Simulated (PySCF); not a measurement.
# CoH4S4 (-2): ligand-field states, part 2 of 3

PySCF 2.14.0. Atoms count from 0.

## 5. Ligand-field states: state-averaged CASSCF (angle to the S4 axis at 60°) in water

Job settings and geometry (Å):

```
{"job": {"kind": "lf", "basis": {"metal": "x2c-TZVPall", "ligand": "x2c-SVPall"}, "nevpt": true, "solvent": "water", "reuse": true}, "charge": -2, "metal": "Co", "open_shell": "d7"}
Co     0.000000     0.000000     0.000000
S      1.448261     1.448261     1.182500
H      0.667973     2.534735     1.307500
S     -1.448261    -1.448261     1.182500
H     -0.667973    -2.534735     1.307500
S     -1.448261     1.448261    -1.182500
H     -2.534735     0.667973    -1.307500
S      1.448261    -1.448261    -1.182500
H      2.534735    -0.667973    -1.307500
```

With the program's defaults for keys left out, this is: state-averaged CASSCF of the metal d shell, SC-NEVPT2 on the averaged canonical orbitals, state-interaction spin-orbit coupling.

Log:

```text
basis functions 140, electrons 97, active (7e, 5o)
start from the orbitals of the previous structure
stage 1: DIIS on the effective Fock matrix, level shift 0.30
cycle   1  E = -2986.2962859920  dE = -2.986e+03  max|g| = 2.183e+00
cycle   2  E = -2987.8537129430  dE = -1.557e+00  max|g| = 4.253e-01
cycle   3  E = -2988.2083001177  dE = -3.546e-01  max|g| = 3.912e-01
cycle   4  E = -2988.2514214016  dE = -4.312e-02  max|g| = 1.609e-01
cycle   5  E = -2988.3267130789  dE = -7.529e-02  max|g| = 1.230e-01
cycle   6  E = -2988.3167901430  dE =  9.923e-03  max|g| = 1.694e-01
cycle   7  E = -2988.2729871848  dE =  4.380e-02  max|g| = 1.937e-01
cycle   8  E = -2988.1095562342  dE =  1.634e-01  max|g| = 3.049e-01
cycle   9  E = -2987.8155685875  dE =  2.940e-01  max|g| = 4.535e-01
cycle  10  E = -2987.0808017010  dE =  7.348e-01  max|g| = 8.727e-01
cycle  11  E = -2986.3554503939  dE =  7.254e-01  max|g| = 1.174e+00
cycle  12  E = -2985.9298513890  dE =  4.256e-01  max|g| = 1.348e+00
cycle  13  E = -2985.7023955421  dE =  2.275e-01  max|g| = 1.500e+00
cycle  14  E = -2985.6245580445  dE =  7.784e-02  max|g| = 1.542e+00
cycle  15  E = -2985.6776447462  dE = -5.309e-02  max|g| = 1.522e+00
stage 2: quasi-Newton rotations from the point of smallest gradient
cycle  17  E = -2988.3531956408  dE = -2.648e-02  max|g| = 1.955e-01
cycle  18  E = -2988.3669859284  dE = -1.379e-02  max|g| = 2.282e-02
cycle  19  E = -2988.3675091551  dE = -5.232e-04  max|g| = 5.485e-03
cycle  20  E = -2988.3675730021  dE = -6.385e-05  max|g| = 1.524e-03
cycle  21  E = -2988.3675786161  dE = -5.614e-06  max|g| = 4.424e-04
cycle  22  E = -2988.3675790355  dE = -4.194e-07  max|g| = 7.766e-05
cycle  23  E = -2988.3675790626  dE = -2.715e-08  max|g| = 2.992e-05
cycle  24  E = -2988.3675790658  dE = -3.120e-09  max|g| = 7.314e-06
converged average energy = -2988.3675790658

 mult deg   label        CASSCF/cm-1   NEVPT2/cm-1
   4   1   4B                  0.0           0.0
   4   2   4E               1622.8        2478.4
   4   1   4A               3817.3        5946.5
   4   1   4B               4946.3        7633.7
   4   2   4E               5319.4        8075.0
   2   2   2E              18837.6       17254.1
   2   1   2A              18826.5       17543.7
   2   1   2B              19172.9       18058.1
   2   1   2A              19668.6       18696.2
   2   1   2A              19741.5       18940.5
   4   2   4E              20656.4       19420.8
   4   1   4A              21130.1       19919.5
   2   2   2E              20812.8       20711.6
   2   1   2B              21454.2       21851.4
   2   2   2E              24311.8       22382.8
   2   1   2A              25454.6       24565.6
   2   2   2E              25986.9       25126.6
   2   1   2B              26074.5       25371.5
   2   1   2A              26468.9       26272.0
   2   2   2E              27864.7       26682.7
   2   1   2A              27350.9       27023.9
   2   1   2A              28018.0       27756.3
   2   1   2B              28947.4       27792.3
   2   1   2B              28055.4       28158.9
   2   2   2E              28447.7       29608.9
   2   1   2B              30319.5       30706.8
   2   2   2E              30501.4       30971.6
   2   1   2A              31498.8       32953.3
   2   1   2B              43163.5       38883.5
   2   2   2E              43794.0       39733.5
   2   1   2B              44469.2       40792.2
   2   1   2A              44530.0       40996.0
   2   2   2E              44839.0       41615.2
   2   1   2B              66660.3       58512.1
   2   1   2A              67808.4       60201.7
   2   1   2B              67897.7       60602.5
   2   2   2E              68375.1       61187.9

spin-orbit levels / cm-1
      0.00  x2  4B 0.95 4E 0.05
     48.24  x2  4B 0.97
   2341.64  x2  4E 0.98
   2581.77  x2  4E 0.96
   2691.34  x2  4E 0.98
   2867.52  x2  4E 0.95 4B 0.04
   6012.09  x2  4A 0.90 4E 0.07
   6089.95  x2  4A 0.96
   7419.06  x2  4B 0.73 4E 0.25
   7554.43  x2  4B 0.70 4E 0.28
   8025.17  x2  4E 0.94 4A 0.03
   8452.50  x2  4E 0.69 4B 0.28
   8460.68  x2  4E 0.96
   8815.57  x2  4E 0.75 4B 0.24
  17074.97  x2  2E 0.63 2A 0.35
  17232.72  x2  2E 0.85 2B 0.14
  18018.11  x2  2A 0.61 2E 0.34
  18357.94  x2  2B 0.85 2E 0.14
  18737.18  x2  2A 0.70 2A 0.24
  19150.69  x2  2A 0.63 2A 0.22 4E 0.12
  19326.11  x2  4E 1.00
  19394.55  x2  4E 0.93 4A 0.05
  19510.77  x2  4E 0.78 4A 0.17
  19691.61  x2  4E 0.79 4A 0.10 2A 0.07
  19978.97  x2  4A 0.92 2E 0.03 4E 0.03
  20208.24  x2  4A 0.72 4E 0.26
  20729.28  x2  2E 0.97
  20940.09  x2  2E 0.94 2B 0.04
  22022.14  x2  2B 0.89 2E 0.05 2E 0.04
  22388.01  x2  2E 0.89 2B 0.05
```

It took 4.6 s on 1 thread of AMD EPYC 9R45, shared host; peak memory 0.38 GiB.

From this job:

```
             quantity     value
spin-orbit constant ζ  503 cm⁻¹
```

Powder susceptibility:

```
T (K)  χT (cm³ K/mol)  μ(eff)
    2           1.706    3.69
   20           2.255    4.25
  100           2.668    4.62
  300           2.780    4.71
```

## 6. Ligand-field states: state-averaged CASSCF (angle to the S4 axis at 65°) in water

Job settings and geometry (Å):

```
{"job": {"kind": "lf", "basis": {"metal": "x2c-TZVPall", "ligand": "x2c-SVPall"}, "nevpt": true, "solvent": "water", "reuse": true}, "charge": -2, "metal": "Co", "open_shell": "d7"}
Co     0.000000     0.000000     0.000000
S      1.515625     1.515625     0.999492
H      0.742458     2.609220     1.105147
S     -1.515625    -1.515625     0.999492
H     -0.742458    -2.609220     1.105147
S     -1.515625     1.515625    -0.999492
H     -2.609220     0.742458    -1.105147
S      1.515625    -1.515625    -0.999492
H      2.609220    -0.742458    -1.105147
```

With the program's defaults for keys left out, this is: state-averaged CASSCF of the metal d shell, SC-NEVPT2 on the averaged canonical orbitals, state-interaction spin-orbit coupling.

Log:

```text
basis functions 140, electrons 97, active (7e, 5o)
start from the orbitals of the previous structure
stage 1: DIIS on the effective Fock matrix, level shift 0.30
cycle   1  E = -2987.6300116444  dE = -2.988e+03  max|g| = 1.053e+00
cycle   2  E = -2988.2413594037  dE = -6.113e-01  max|g| = 3.262e-01
cycle   3  E = -2988.2801418310  dE = -3.878e-02  max|g| = 1.017e-01
cycle   4  E = -2988.3005036516  dE = -2.036e-02  max|g| = 9.651e-02
cycle   5  E = -2988.2946164638  dE =  5.887e-03  max|g| = 1.158e-01
cycle   6  E = -2988.3066344171  dE = -1.202e-02  max|g| = 1.085e-01
cycle   7  E = -2988.3159863859  dE = -9.352e-03  max|g| = 9.365e-02
cycle   8  E = -2988.3272865414  dE = -1.130e-02  max|g| = 8.192e-02
cycle   9  E = -2988.3074739898  dE =  1.981e-02  max|g| = 1.252e-01
cycle  10  E = -2988.2226361997  dE =  8.484e-02  max|g| = 2.222e-01
cycle  11  E = -2987.9126347643  dE =  3.100e-01  max|g| = 3.954e-01
cycle  12  E = -2987.2687554769  dE =  6.439e-01  max|g| = 7.709e-01
cycle  13  E = -2986.2704330973  dE =  9.983e-01  max|g| = 1.289e+00
cycle  14  E = -2985.5139212928  dE =  7.565e-01  max|g| = 1.606e+00
cycle  15  E = -2985.4073399823  dE =  1.066e-01  max|g| = 1.644e+00
stage 2: quasi-Newton rotations from the point of smallest gradient
cycle  17  E = -2988.3625118149  dE = -3.523e-02  max|g| = 2.304e-02
cycle  18  E = -2988.3634178555  dE = -9.060e-04  max|g| = 2.074e-02
cycle  19  E = -2988.3635866785  dE = -1.688e-04  max|g| = 1.310e-02
cycle  20  E = -2988.3636472001  dE = -6.052e-05  max|g| = 5.930e-04
cycle  21  E = -2988.3636487645  dE = -1.564e-06  max|g| = 2.181e-04
cycle  22  E = -2988.3636489487  dE = -1.842e-07  max|g| = 4.537e-05
cycle  23  E = -2988.3636489580  dE = -9.318e-09  max|g| = 9.723e-06
converged average energy = -2988.3636489580

 mult deg   label        CASSCF/cm-1   NEVPT2/cm-1
   4   1   4B                  0.0           0.0
   4   2   4E               1454.1        2242.9
   4   1   4A               3544.9        5597.8
   4   2   4E               5862.2        8735.8
   4   1   4B               5988.6        9199.8
   2   1   2A              17740.4       15444.4
   2   2   2E              18082.3       15642.2
   2   1   2B              18964.4       17722.3
   2   1   2A              19934.9       18972.8
   2   1   2A              19753.4       19004.1
   4   2   4E              20631.2       19565.1
   2   2   2E              20930.2       20785.5
   4   1   4A              22349.2       21646.0
   2   2   2E              23647.6       21817.4
   2   1   2B              21659.2       22013.2
   2   1   2A              25080.8       23996.9
   2   1   2B              26656.9       26140.0
   2   2   2E              26615.0       26214.5
   2   2   2E              28260.2       26926.1
   2   1   2A              27672.4       26930.2
   2   1   2A              27110.9       27699.8
   2   1   2B              29472.4       28651.6
   2   1   2B              29127.3       29355.7
   2   1   2A              28813.3       29548.0
   2   2   2E              29433.2       31143.7
   2   1   2B              30841.2       31609.1
   2   2   2E              30902.7       31730.7
   2   1   2A              31912.4       33718.7
   2   1   2B              43300.8       39050.9
   2   2   2E              43855.9       39937.4
   2   2   2E              45105.3       41860.5
   2   2   2E              45382.6       42492.7
   2   1   2B              66445.4       58519.4
   2   1   2B              67383.5       59913.3
   2   1   2A              69132.1       62075.0
   2   2   2E              69176.3       62441.0

spin-orbit levels / cm-1
      0.00  x2  4B 0.94 4E 0.06
     60.15  x2  4B 0.96 4E 0.03
   2160.30  x2  4E 0.98
   2378.50  x2  4E 0.96
   2450.15  x2  4E 0.98
   2628.72  x2  4E 0.94 4B 0.05
   5740.77  x2  4A 0.94 4E 0.03
   5780.59  x2  4A 0.97
   8579.35  x2  4E 0.87 4B 0.13
   8609.55  x2  4E 0.60 4B 0.38
   8657.11  x2  4E 0.88 4B 0.09
   9171.10  x2  4E 0.96 4B 0.03
   9591.48  x2  4B 0.78 4E 0.21
   9852.76  x2  4B 0.58 4E 0.42
  15248.42  x2  2A 0.62 2E 0.37
  15693.93  x2  2E 0.96
  16294.57  x2  2E 0.62 2A 0.37
  17948.19  x2  2B 0.95
  18916.32  x2  2A 0.49 2A 0.47
  19286.77  x2  2A 0.46 2A 0.43 4E 0.09
  19490.37  x2  4E 1.00
  19563.78  x2  4E 0.96
  19715.28  x2  4E 0.89 2A 0.04 2A 0.03
  19897.99  x2  4E 0.93
  20851.23  x2  2E 0.96
  21023.74  x2  2E 0.96 2B 0.03
  21432.25  x2  4A 0.51 2E 0.45
  21760.34  x2  4A 0.87 2E 0.10
  22048.90  x2  4A 0.41 2E 0.36 2B 0.20
  22268.54  x2  2B 0.76 2E 0.15 4A 0.06
```

It took 4.5 s on 1 thread of AMD EPYC 9R45, shared host; peak memory 0.38 GiB.

From this job:

```
             quantity     value
spin-orbit constant ζ  503 cm⁻¹
```

Powder susceptibility:

```
T (K)  χT (cm³ K/mol)  μ(eff)
    2           1.742    3.73
   20           2.221    4.21
  100           2.721    4.67
  300           2.841    4.77
```

## 7. Ligand-field states: state-averaged CASSCF (angle to the S4 axis at 72°) in water

Job settings and geometry (Å):

```
{"job": {"kind": "lf", "basis": {"metal": "x2c-TZVPall", "ligand": "x2c-SVPall"}, "nevpt": true, "solvent": "water", "reuse": true}, "charge": -2, "metal": "Co", "open_shell": "d7"}
Co     0.000000     0.000000     0.000000
S      1.590459     1.590459     0.730825
H      0.825203     2.691965     0.808079
S     -1.590459    -1.590459     0.730825
H     -0.825203    -2.691965     0.808079
S     -1.590459     1.590459    -0.730825
H     -2.691965     0.825203    -0.808079
S      1.590459    -1.590459    -0.730825
H      2.691965    -0.825203    -0.808079
```

Level: state-averaged CASSCF of the metal d shell, SC-NEVPT2 on the averaged canonical orbitals, state-interaction spin-orbit coupling.

Log:

```text
basis functions 140, electrons 97, active (7e, 5o)
start from the orbitals of the previous structure
stage 1: DIIS on the effective Fock matrix, level shift 0.30
cycle   1  E = -2987.0282420930  dE = -2.987e+03  max|g| = 1.312e+00
cycle   2  E = -2987.8147351414  dE = -7.865e-01  max|g| = 3.735e-01
cycle   3  E = -2988.0718775236  dE = -2.571e-01  max|g| = 7.752e-01
cycle   4  E = -2988.2627383431  dE = -1.909e-01  max|g| = 2.042e-01
cycle   5  E = -2988.2900345761  dE = -2.730e-02  max|g| = 9.254e-02
cycle   6  E = -2988.3400832529  dE = -5.005e-02  max|g| = 6.578e-02
cycle   7  E = -2988.2054048047  dE =  1.347e-01  max|g| = 2.362e-01
cycle   8  E = -2987.7567483725  dE =  4.487e-01  max|g| = 4.942e-01
cycle   9  E = -2987.0132755241  dE =  7.435e-01  max|g| = 8.974e-01
cycle  10  E = -2986.2543994115  dE =  7.589e-01  max|g| = 1.233e+00
cycle  11  E = -2985.8729412054  dE =  3.815e-01  max|g| = 1.451e+00
cycle  12  E = -2985.6639331320  dE =  2.090e-01  max|g| = 1.548e+00
cycle  13  E = -2985.5556807917  dE =  1.083e-01  max|g| = 1.582e+00
cycle  14  E = -2985.5786918835  dE = -2.301e-02  max|g| = 1.589e+00
cycle  15  E = -2985.6341924555  dE = -5.550e-02  max|g| = 1.583e+00
stage 2: quasi-Newton rotations from the point of smallest gradient
cycle  17  E = -2988.3520766592  dE = -1.199e-02  max|g| = 4.586e-02
cycle  18  E = -2988.3529256375  dE = -8.490e-04  max|g| = 3.143e-02
cycle  19  E = -2988.3533260196  dE = -4.004e-04  max|g| = 3.436e-03
cycle  20  E = -2988.3533464801  dE = -2.046e-05  max|g| = 9.293e-04
cycle  21  E = -2988.3533491902  dE = -2.710e-06  max|g| = 2.141e-04
cycle  22  E = -2988.3533492731  dE = -8.297e-08  max|g| = 7.955e-05
cycle  23  E = -2988.3533492848  dE = -1.171e-08  max|g| = 1.839e-05
cycle  24  E = -2988.3533492858  dE = -9.945e-10  max|g| = 6.704e-06
converged average energy = -2988.3533492858

 mult deg   label        CASSCF/cm-1   NEVPT2/cm-1
   4   1   4B                  0.0           0.0
   4   2   4E               1249.2        2004.6
   4   1   4A               3162.0        5098.6
   4   2   4E               6644.0        9591.7
   4   1   4B               7539.6       11503.8
   2   1   2A              15902.6       12265.5
   2   2   2E              16636.8       12849.7
   2   1   2B              18565.3       17056.0
   2   1   2A              19694.4       19008.6
   2   1   2A              20262.8       19301.9
   4   2   4E              20813.9       20219.8
   2   2   2E              21067.5       20848.8
   2   2   2E              22877.2       21228.5
   2   1   2B              21918.7       22210.3
   2   1   2A              24525.8       23116.6
   4   1   4A              24342.1       24533.8
   2   1   2B              27335.5       26808.3
   2   2   2E              27225.3       26913.5
   2   1   2A              27790.3       27013.2
   2   2   2E              29076.3       28134.8
   2   1   2B              30244.8       29347.7
   2   1   2A              28487.0       30174.3
   2   1   2B              30414.3       30341.2
   2   1   2A              30484.4       32113.7
   2   2   2E              31662.7       33122.2
   2   2   2E              31007.2       33392.5
   2   1   2B              31848.5       34072.0
   2   1   2A              32673.5       35076.4
   2   1   2B              43717.5       39864.7
   2   2   2E              44121.4       40651.8
   2   1   2B              46181.9       43657.2
   2   1   2A              46264.8       43697.0
   2   2   2E              46475.9       44258.4
   2   1   2B              66867.5       59337.8
   2   1   2B              66642.2       59400.3
   2   2   2E              70525.1       64567.4
   2   1   2A              71205.0       65032.1

spin-orbit levels / cm-1
      0.00  x2  4B 0.92 4E 0.07
     72.75  x2  4B 0.96 4E 0.04
   1976.99  x2  4E 0.97
   2176.21  x2  4E 0.95 4B 0.03
   2202.03  x2  4E 0.98
   2389.17  x2  4E 0.92 4B 0.07
   5298.24  x2  4A 0.95 4E 0.03
   5318.33  x2  4A 0.98
   9429.21  x2  4E 0.98
   9554.87  x2  4E 0.93 4B 0.03
   9733.47  x2  4E 0.90 4B 0.07
  10100.65  x2  4E 0.97
  11762.37  x2  4B 0.95 4E 0.04
  11842.60  x2  4B 0.90 4E 0.09
  12227.74  x2  2A 0.76 2E 0.21
  12927.75  x2  2E 0.97
  13541.62  x2  2E 0.76 2A 0.22
  17274.87  x2  2B 0.97
  19033.60  x2  2A 0.75 2A 0.19
  19528.69  x2  2A 0.76 2A 0.20
  20174.17  x2  4E 0.99
  20189.63  x2  4E 0.90 2E 0.09
  20313.44  x2  4E 0.89 2E 0.05
  20535.55  x2  4E 0.95
  20971.17  x2  2E 0.92 4E 0.03
  21082.07  x2  2E 0.91 2E 0.05
  21306.45  x2  2E 0.82 4E 0.10 2E 0.06
  21840.20  x2  2E 0.88 4E 0.07
  22448.46  x2  2B 0.96
  23461.21  x2  2A 0.93
```

Run time: 4.7 s. Hardware: 1 thread of AMD EPYC 9R45, shared host; peak memory 0.39 GiB.

In short:

```
             quantity     value
spin-orbit constant ζ  504 cm⁻¹
```

Powder susceptibility:

```
T (K)  χT (cm³ K/mol)  μ(eff)
    2           1.789    3.78
   20           2.214    4.21
  100           2.787    4.72
  300           2.920    4.83
```

(Part 2 of 3 ends here.)
